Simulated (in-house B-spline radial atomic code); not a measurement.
# Cf: excited configurations

Aim: the energies of several excited configurations of Cf above a reference configuration, each from its own self-consistent run.

Program: in-house B-spline radial atomic code version 1. Level of theory: scalar-relativistic (spin-free one-electron X2C) LC-wPBE, spin-polarised, spherical density, exact exchange averaged over the configuration, Fermi nucleus, basis-set limit. These are calculated values, not measurements, unless marked.

### 1 The atom as given

| Item | Value |
| --- | --- |
| element | californium (Z = 98) |
| charge | 0 |
| electrons | 98 |
| configuration | [Rn] 5f10 7s2 |
| Hamiltonian | scalar-relativistic (X2C) |
| nucleus | Fermi, rms radius 5.843 fm |

The outer shells:

[Rn] 5f10 7s2
```
[Rn] core
5f [↑↓][↑↓][↑↓][↑ ][↑ ][↑ ][↑ ]
7s [↑↓]
```

Where spins are not typed, each open shell is filled with up spins first.

Settings, as recorded:

```ini
Z = 98
electrons = 98.0
configuration = [Rn] 5f10 7s2
hamiltonian = x2c
method = lc_wpbe
spin_polarised = True
nucleus = fermi
rms_radius = 5.843482606682491
mass_number = 251
atomic_mass = 251.079587171
speed_of_light = 137.035999084
exact_exchange = averaged over the configuration
```

From the earlier run of the reference: total energy -32956.580887 hartree. Levels, eight at most:

```csv
orbital,occupation,energy (eV),<r> (bohr)
6s up,1,-62.332,1.312
6s down,1,-60.183,1.321
6p up,3,-29.714,1.644
6p down,3,-28.167,1.668
5f up,7,-9.637,1.178
5f down,3,-7.305,1.216
7s up,1,-6.241,3.968
7s down,1,-6.059,4.047
```

### 2 [Rn] 5f9 7s2 8p1

Changes to the settings of step 1:

```diff
@@ -2,3 +2,3 @@
 electrons = 98.0
-configuration = [Rn] 5f10 7s2
+configuration = [Rn] 5f9 7s2 8p1
 hamiltonian = x2c
```

Command:

```bash
$ python run_scf.py task.json out
```

task.json lists these runs, among others, and the program works through them in turn.

The program writes no log. Results of the run, from its result record (rounded, main fields):

```text
{
  "status": "converged",
  "iterations": 12,
  "energy [hartree]": {"total": -32956.3519958, "kinetic": 41904.588199, "nuclear": -86512.0610368, "coulomb": 12199.0324609, "exact_exchange": -20.852813876, "xc": -527.058805135},
  "orbitals [hartree, bohr; first row names the columns]": [
    ["name", "occ", "eps", "<r>"],
    ["1s up", 1.0, -4955.5375, 0.011414],
    ["1s down", 1.0, -4955.5375, 0.011414],
    ["2s up", 1.0, -949.64926, 0.050884],
    ["2s down", 1.0, -949.64871, 0.050884],
    ["2p up", 3.0, -778.3681, 0.048397],
    ["2p down", 3.0, -778.36752, 0.048397],
    ["3s up", 1.0, -245.06183, 0.13356],
    ["3s down", 1.0, -245.03682, 0.13356],
    ["3p up", 3.0, -197.98542, 0.13863],
    ["3p down", 3.0, -197.95901, 0.13862],
    ["3d up", 5.0, -157.6544, 0.12773],
    ["3d down", 5.0, -157.63364, 0.12772],
    ["4s up", 1.0, -65.122229, 0.28875],
    ["4s down", 1.0, -65.107231, 0.28877],
    ["4p up", 3.0, -49.673408, 0.31216],
    ["4p down", 3.0, -49.661393, 0.31217],
    ["4d up", 5.0, -34.502758, 0.32474],
    ["4d down", 5.0, -34.489262, 0.32471],
    ["5s up", 1.0, -15.303648, 0.59101],
    ["5s down", 1.0, -15.229251, 0.5899],
    ["5p up", 3.0, -10.365226, 0.66509],
    ["5p down", 3.0, -10.269343, 0.66357],
    ["4f up", 7.0, -19.471824, 0.31595],
    ["4f down", 7.0, -19.448749, 0.31591],
    ["5d up", 5.0, -5.2763598, 0.77491],
    ["5d down", 5.0, -5.1516536, 0.77255],
    ["6s up", 1.0, -2.6477088, 1.2953],
    ["6s down", 1.0, -2.5459821, 1.307],
    ["6p up", 3.0, -1.4114985, 1.6003],
    ["6p down", 3.0, -1.3384001, 1.6265],
    ["5f up", 7.0, -0.72999794, 1.1221],
    ["5f down", 2.0, -0.6168092, 1.1494],
    ["7s up", 1.0, -0.40931965, 3.3996],
    ["7s down", 1.0, -0.39549553, 3.4668],
    ["8p up", 1.0, -0.058956719, 13.162]
  ],
  "sum_r [bohr^k]": {"-1": 937.1008, "1": 68.28072, "2": 269.3108},
  "energy_minus_base [hartree]": 0.228890943
}
```

Run time: 5.6 s. Hardware: 1 thread, shared host.

energy_minus_base is the energy less that of the reference run.

### 3 Run with [Xe] 4f14 5d10 5f10 6s2 6p5 7s2 8d1

Changes to the settings of step 2:

```diff
@@ -2,3 +2,3 @@
 electrons = 98.0
-configuration = [Rn] 5f9 7s2 8p1
+configuration = [Xe] 4f14 5d10 5f10 6s2 6p5 7s2 8d1
 hamiltonian = x2c
```

Results of the run:

```text
{
  "status": "converged",
  "iterations": 13,
  "energy [hartree]": {"total": -32955.5742204, "kinetic": 41903.0009048, "nuclear": -86514.359983, "coulomb": 12203.5709428, "exact_exchange": -20.5995067492, "xc": -527.186578314},
  "orbitals [hartree, bohr; first row names the columns]": [
    ["name", "occ", "eps", "<r>"],
    ["1s up", 1.0, -4955.5106, 0.011414],
    ["1s down", 1.0, -4955.5089, 0.011414],
    ["2s up", 1.0, -949.60177, 0.050884],
    ["2s down", 1.0, -949.60054, 0.050884],
    ["2p up", 3.0, -778.32203, 0.048396],
    ["2p down", 3.0, -778.32024, 0.048396],
    ["3s up", 1.0, -244.99358, 0.13356],
    ["3s down", 1.0, -244.97343, 0.13356],
    ["3p up", 3.0, -197.9171, 0.13863],
    ["3p down", 3.0, -197.89577, 0.13862],
    ["3d up", 5.0, -157.587, 0.12773],
    ["3d down", 5.0, -157.57005, 0.12772],
    ["4s up", 1.0, -65.056686, 0.28875],
    ["4s down", 1.0, -65.043617, 0.28877],
    ["4p up", 3.0, -49.608643, 0.31216],
    ["4p down", 3.0, -49.597801, 0.31217],
    ["4d up", 5.0, -34.437753, 0.32474],
    ["4d down", 5.0, -34.425611, 0.32471],
    ["5s up", 1.0, -15.234378, 0.59112],
    ["5s down", 1.0, -15.173845, 0.5903],
    ["5p up", 3.0, -10.298158, 0.66557],
    ["5p down", 3.0, -10.221687, 0.66444],
    ["4f up", 7.0, -19.403999, 0.31597],
    ["4f down", 7.0, -19.384507, 0.31592],
    ["5d up", 5.0, -5.2173613, 0.77695],
    ["5d down", 5.0, -5.1162, 0.77418],
    ["5f up", 7.0, -0.70358801, 1.1488],
    ["5f down", 3.0, -0.6007263, 1.1684],
    ["6s up", 1.0, -2.6456053, 1.3041],
    ["6s down", 1.0, -2.5218757, 1.3081],
    ["6p up", 3.0, -1.4294269, 1.6137],
    ["6p down", 2.0, -1.3400597, 1.6384],
    ["7s up", 1.0, -0.4401582, 3.3905],
    ["7s down", 1.0, -0.42337676, 3.483],
    ["8d up", 1.0, -0.031889815, 23.214]
  ],
  "sum_r [bohr^k]": {"-1": 937.1242, "1": 78.20325, "2": 683.4979},
  "energy_minus_base [hartree]": 1.00666635
}
```

Run time: 11 s. Hardware: 1 thread, shared host.

### 4 [Rn] 5f10 7s1 8d1

Changes to the settings of step 3:

```diff
@@ -2,3 +2,3 @@
 electrons = 98.0
-configuration = [Xe] 4f14 5d10 5f10 6s2 6p5 7s2 8d1
+configuration = [Rn] 5f10 7s1 8d1
 hamiltonian = x2c
```

Results of the run:

```text
{
  "status": "converged",
  "iterations": 13,
  "energy [hartree]": {"total": -32956.3949513, "kinetic": 41903.8023024, "nuclear": -86530.9969558, "coulomb": 12218.9872536, "exact_exchange": -20.8352657017, "xc": -527.35228581},
  "orbitals [hartree, bohr; first row names the columns]": [
    ["name", "occ", "eps", "<r>"],
    ["1s up", 1.0, -4955.3373, 0.011414],
    ["1s down", 1.0, -4955.3368, 0.011414],
    ["2s up", 1.0, -949.43639, 0.050884],
    ["2s down", 1.0, -949.43579, 0.050884],
    ["2p up", 3.0, -778.15571, 0.048397],
    ["2p down", 3.0, -778.15516, 0.048396],
    ["3s up", 1.0, -244.83495, 0.13356],
    ["3s down", 1.0, -244.8159, 0.13356],
    ["3p up", 3.0, -197.75836, 0.13863],
    ["3p down", 3.0, -197.73826, 0.13862],
    ["3d up", 5.0, -157.42825, 0.12773],
    ["3d down", 5.0, -157.41243, 0.12772],
    ["4s up", 1.0, -64.897592, 0.28875],
    ["4s down", 1.0, -64.88602, 0.28877],
    ["4p up", 3.0, -49.449391, 0.31216],
    ["4p down", 3.0, -49.440055, 0.31217],
    ["4d up", 5.0, -34.2785, 0.32474],
    ["4d down", 5.0, -34.268021, 0.32471],
    ["5s up", 1.0, -15.073848, 0.59106],
    ["5s down", 1.0, -15.017423, 0.59022],
    ["5p up", 3.0, -10.13642, 0.66539],
    ["5p down", 3.0, -10.063548, 0.6642],
    ["4f up", 7.0, -19.24533, 0.31596],
    ["4f down", 7.0, -19.227619, 0.31592],
    ["5d up", 5.0, -5.0526731, 0.77651],
    ["5d down", 5.0, -4.9571603, 0.77456],
    ["6s up", 1.0, -2.4783452, 1.3117],
    ["6s down", 1.0, -2.3975025, 1.3217],
    ["6p up", 3.0, -1.2810985, 1.6451],
    ["6p down", 3.0, -1.2178451, 1.6527],
    ["5f up", 7.0, -0.5412086, 1.1755],
    ["5f down", 3.0, -0.45395161, 1.2026],
    ["7s up", 1.0, -0.39268051, 3.5823],
    ["8d up", 1.0, -0.030617226, 24.401]
  ],
  "sum_r [bohr^k]": {"-1": 937.2917, "1": 78.18323, "2": 737.7508},
  "energy_minus_base [hartree]": 0.185935451
}
```

Wall time 11 s (1 thread, shared host).

### 5 [Xe] 4f14 5d10 5f10 6s2 6p5 7s2 7d1

Changes to the settings of step 4:

```diff
@@ -2,3 +2,3 @@
 electrons = 98.0
-configuration = [Rn] 5f10 7s1 8d1
+configuration = [Xe] 4f14 5d10 5f10 6s2 6p5 7s2 7d1
 hamiltonian = x2c
```

Results of the run:

```text
{
  "status": "converged",
  "iterations": 12,
  "energy [hartree]": {"total": -32955.5978251, "kinetic": 41903.0205377, "nuclear": -86518.3684117, "coulomb": 12207.540659, "exact_exchange": -20.5994497103, "xc": -527.191160243},
  "orbitals [hartree, bohr; first row names the columns]": [
    ["name", "occ", "eps", "<r>"],
    ["1s up", 1.0, -4955.4697, 0.011414],
    ["1s down", 1.0, -4955.468, 0.011414],
    ["2s up", 1.0, -949.56081, 0.050884],
    ["2s down", 1.0, -949.55956, 0.050884],
    ["2p up", 3.0, -778.28106, 0.048396],
    ["2p down", 3.0, -778.27926, 0.048396],
    ["3s up", 1.0, -244.95265, 0.13356],
    ["3s down", 1.0, -244.9325, 0.13356],
    ["3p up", 3.0, -197.87618, 0.13863],
    ["3p down", 3.0, -197.85484, 0.13862],
    ["3d up", 5.0, -157.54607, 0.12773],
    ["3d down", 5.0, -157.52912, 0.12772],
    ["4s up", 1.0, -65.015764, 0.28875],
    ["4s down", 1.0, -65.00269, 0.28877],
    ["4p up", 3.0, -49.567721, 0.31216],
    ["4p down", 3.0, -49.556873, 0.31217],
    ["4d up", 5.0, -34.396831, 0.32474],
    ["4d down", 5.0, -34.384682, 0.32471],
    ["5s up", 1.0, -15.193463, 0.59112],
    ["5s down", 1.0, -15.132915, 0.5903],
    ["5p up", 3.0, -10.257232, 0.66557],
    ["5p down", 3.0, -10.180752, 0.66444],
    ["4f up", 7.0, -19.363081, 0.31597],
    ["4f down", 7.0, -19.343583, 0.31592],
    ["5d up", 5.0, -5.17641, 0.77695],
    ["5d down", 5.0, -5.075245, 0.77418],
    ["5f up", 7.0, -0.66268276, 1.149],
    ["5f down", 3.0, -0.55973083, 1.1686],
    ["6s up", 1.0, -2.6046608, 1.3042],
    ["6s down", 1.0, -2.4808049, 1.3081],
    ["6p up", 3.0, -1.3887359, 1.614],
    ["6p down", 2.0, -1.2990384, 1.6386],
    ["7s up", 1.0, -0.40023566, 3.3948],
    ["7s down", 1.0, -0.38326109, 3.4966],
    ["7d up", 1.0, -0.056544732, 11.915]
  ],
  "sum_r [bohr^k]": {"-1": 937.1651, "1": 66.92604, "2": 234.0557},
  "energy_minus_base [hartree]": 0.983061722
}
```

Run time: 6 s. Hardware: 1 thread, shared host.

Radial density 4πr²n(r) and radial functions P(r) = rR(r):

```csv
r (bohr),4πr²n,5f down,6p down,7d up
0.00212,101.2,0.0000,0.0123,0.0000
0.00357,138.5,0.0000,0.0252,0.0001
0.00601,157.8,0.0000,0.0504,0.0002
0.0101,141.5,0.0002,0.0943,0.0008
0.0170,126.8,0.0013,0.1527,0.0027
0.0286,177.9,0.0076,0.1769,0.0081
0.0481,181.8,0.0376,0.0562,0.0189
0.0810,164.6,0.1453,-0.1972,0.0265
0.136,167.0,0.3784,-0.1133,0.0039
0.229,133.3,0.5092,0.3221,-0.0357
0.386,80.81,-0.0041,-0.1474,0.0048
0.649,47.09,-0.8385,-0.3578,0.0554
1.09,21.17,-0.9200,0.6998,-0.0350
1.84,6.109,-0.4680,0.7805,-0.1190
3.09,1.166,-0.1352,0.2124,-0.0642
5.20,0.1939,-0.0179,0.0147,0.1023
8.75,0.09202,-0.0006,0.0003,0.2997
14.7,0.06934,0.0000,0.0000,0.2633
24.8,0.001797,0.0000,0.0000,0.0424
41.7,4.454e-07,0.0000,0.0000,0.0007
```

Clear maxima of the radial density (full grid of the record): 0.0060, 0.037, 0.10, 0.30, 11 bohr.

### 6 Configuration [Rn] 5f10 6f1 7s1

Changes to the settings of step 5:

```diff
@@ -2,3 +2,3 @@
 electrons = 98.0
-configuration = [Xe] 4f14 5d10 5f10 6s2 6p5 7s2 7d1
+configuration = [Rn] 5f10 6f1 7s1
 hamiltonian = x2c
```

Results of the run:

```text
{
  "status": "converged",
  "iterations": 11,
  "energy [hartree]": {"total": -32956.400358, "kinetic": 41903.8080076, "nuclear": -86532.1370631, "coulomb": 12220.115282, "exact_exchange": -20.8348892344, "xc": -527.351695198},
  "orbitals [hartree, bohr; first row names the columns]": [
    ["name", "occ", "eps", "<r>"],
    ["1s up", 1.0, -4955.3256, 0.011414],
    ["1s down", 1.0, -4955.3252, 0.011414],
    ["2s up", 1.0, -949.42478, 0.050884],
    ["2s down", 1.0, -949.42419, 0.050884],
    ["2p up", 3.0, -778.1441, 0.048397],
    ["2p down", 3.0, -778.14356, 0.048396],
    ["3s up", 1.0, -244.82329, 0.13356],
    ["3s down", 1.0, -244.80424, 0.13356],
    ["3p up", 3.0, -197.7467, 0.13863],
    ["3p down", 3.0, -197.7266, 0.13862],
    ["3d up", 5.0, -157.4166, 0.12773],
    ["3d down", 5.0, -157.40077, 0.12772],
    ["4s up", 1.0, -64.885932, 0.28875],
    ["4s down", 1.0, -64.874363, 0.28877],
    ["4p up", 3.0, -49.437733, 0.31216],
    ["4p down", 3.0, -49.428399, 0.31217],
    ["4d up", 5.0, -34.266842, 0.32474],
    ["4d down", 5.0, -34.256367, 0.32471],
    ["5s up", 1.0, -15.062198, 0.59106],
    ["5s down", 1.0, -15.005779, 0.59022],
    ["5p up", 3.0, -10.12479, 0.6654],
    ["5p down", 3.0, -10.051913, 0.6642],
    ["4f up", 7.0, -19.233667, 0.31596],
    ["4f down", 7.0, -19.215958, 0.31592],
    ["5d up", 5.0, -5.0410843, 0.77652],
    ["5d down", 5.0, -4.9455587, 0.77456],
    ["6s up", 1.0, -2.4668405, 1.3116],
    ["6s down", 1.0, -2.3861079, 1.3217],
    ["6p up", 3.0, -1.26932, 1.6446],
    ["6p down", 3.0, -1.2064099, 1.6524],
    ["5f up", 7.0, -0.52961157, 1.1751],
    ["5f down", 3.0, -0.44243861, 1.2023],
    ["6f up", 1.0, -0.036274569, 17.151],
    ["7s up", 1.0, -0.37954367, 3.5822]
  ],
  "sum_r [bohr^k]": {"-1": 937.3034, "1": 70.92799, "2": 391.779},
  "energy_minus_base [hartree]": 0.180528812
}
```

It took 5.2 s on 1 thread, shared host.

### 7 [Xe] 4f14 5d9 5f10 6s2 6p6 7s2 8p1

Changes to the settings of step 6:

```diff
@@ -2,3 +2,3 @@
 electrons = 98.0
-configuration = [Rn] 5f10 6f1 7s1
+configuration = [Xe] 4f14 5d9 5f10 6s2 6p6 7s2 8p1
 hamiltonian = x2c
```

Results of the run:

```text
{
  "status": "converged",
  "iterations": 12,
  "energy [hartree]": {"total": -32951.8180318, "kinetic": 41899.9534129, "nuclear": -86491.9384744, "coulomb": 12187.5328286, "exact_exchange": -20.5654212922, "xc": -526.800377674},
  "orbitals [hartree, bohr; first row names the columns]": [
    ["name", "occ", "eps", "<r>"],
    ["1s up", 1.0, -4955.7469, 0.011414],
    ["1s down", 1.0, -4955.7468, 0.011414],
    ["2s up", 1.0, -949.85391, 0.050884],
    ["2s down", 1.0, -949.84389, 0.050883],
    ["2p up", 3.0, -778.57385, 0.048396],
    ["2p down", 3.0, -778.56513, 0.048396],
    ["3s up", 1.0, -245.21346, 0.13356],
    ["3s down", 1.0, -245.18837, 0.13355],
    ["3p up", 3.0, -198.13649, 0.13862],
    ["3p down", 3.0, -198.10985, 0.13862],
    ["3d up", 5.0, -157.81173, 0.12772],
    ["3d down", 5.0, -157.78684, 0.12771],
    ["4s up", 1.0, -65.265201, 0.28873],
    ["4s down", 1.0, -65.244395, 0.28876],
    ["4p up", 3.0, -49.81512, 0.31213],
    ["4p down", 3.0, -49.797794, 0.31213],
    ["4d up", 5.0, -34.644342, 0.32469],
    ["4d down", 5.0, -34.624414, 0.32465],
    ["5s up", 1.0, -15.418464, 0.59033],
    ["5s down", 1.0, -15.320772, 0.58922],
    ["5p up", 3.0, -10.467268, 0.66373],
    ["5p down", 3.0, -10.345713, 0.66248],
    ["4f up", 7.0, -19.609224, 0.31588],
    ["4f down", 7.0, -19.58058, 0.31578],
    ["5d up", 5.0, -5.3591572, 0.77161],
    ["5d down", 4.0, -5.2189641, 0.77065],
    ["5f up", 7.0, -0.77311364, 1.1014],
    ["5f down", 3.0, -0.65530948, 1.1321],
    ["6s up", 1.0, -2.6650592, 1.2895],
    ["6s down", 1.0, -2.5746988, 1.3015],
    ["6p up", 3.0, -1.4171965, 1.5931],
    ["6p down", 3.0, -1.3556959, 1.617],
    ["7s up", 1.0, -0.40926856, 3.3971],
    ["7s down", 1.0, -0.3972018, 3.4541],
    ["8p up", 1.0, -0.058994056, 13.154]
  ],
  "sum_r [bohr^k]": {"-1": 936.8966, "1": 68.34077, "2": 269.0226},
  "energy_minus_base [hartree]": 4.76285494
}
```

It took 5.9 s on 1 thread, shared host.

### 8 All configurations in order

| net move | configuration | 2|M_S|+1 | energy above the reference (eV) | largest <r> (bohr) |
| --- | --- | --- | --- | --- |
| 7s → 6f | [Rn] 5f10 6f1 7s1 | 7 | 4.912 | 17.2 |
| 7s → 8d | [Rn] 5f10 7s1 8d1 | 7 | 5.060 | 24.4 |
| 5f → 8p | [Rn] 5f9 7s2 8p1 | 7 | 6.228 | 13.2 |
| 6p → 7d | [Xe] 4f14 5d10 5f10 6s2 6p5 7s2 7d1 | 7 | 26.750 | 11.9 |
| 6p → 8d | [Xe] 4f14 5d10 5f10 6s2 6p5 7s2 8d1 | 7 | 27.393 | 23.2 |
| 5d → 8p | [Xe] 4f14 5d9 5f10 6s2 6p6 7s2 8p1 | 7 | 129.60 | 13.2 |

What this shows: The lowest of them is 7s → 6f at 4.912 eV and the highest 5d → 8p at 129.60 eV. 3 of them lie more than 60 % above minus the reference's highest level (6.059 eV), in the range where a state can decay by emitting an electron. The reference has 2|M_S|+1 = 5; 6 of the configurations differ from it in spin. These are spherical averages at the typed spins, not spectroscopic levels.
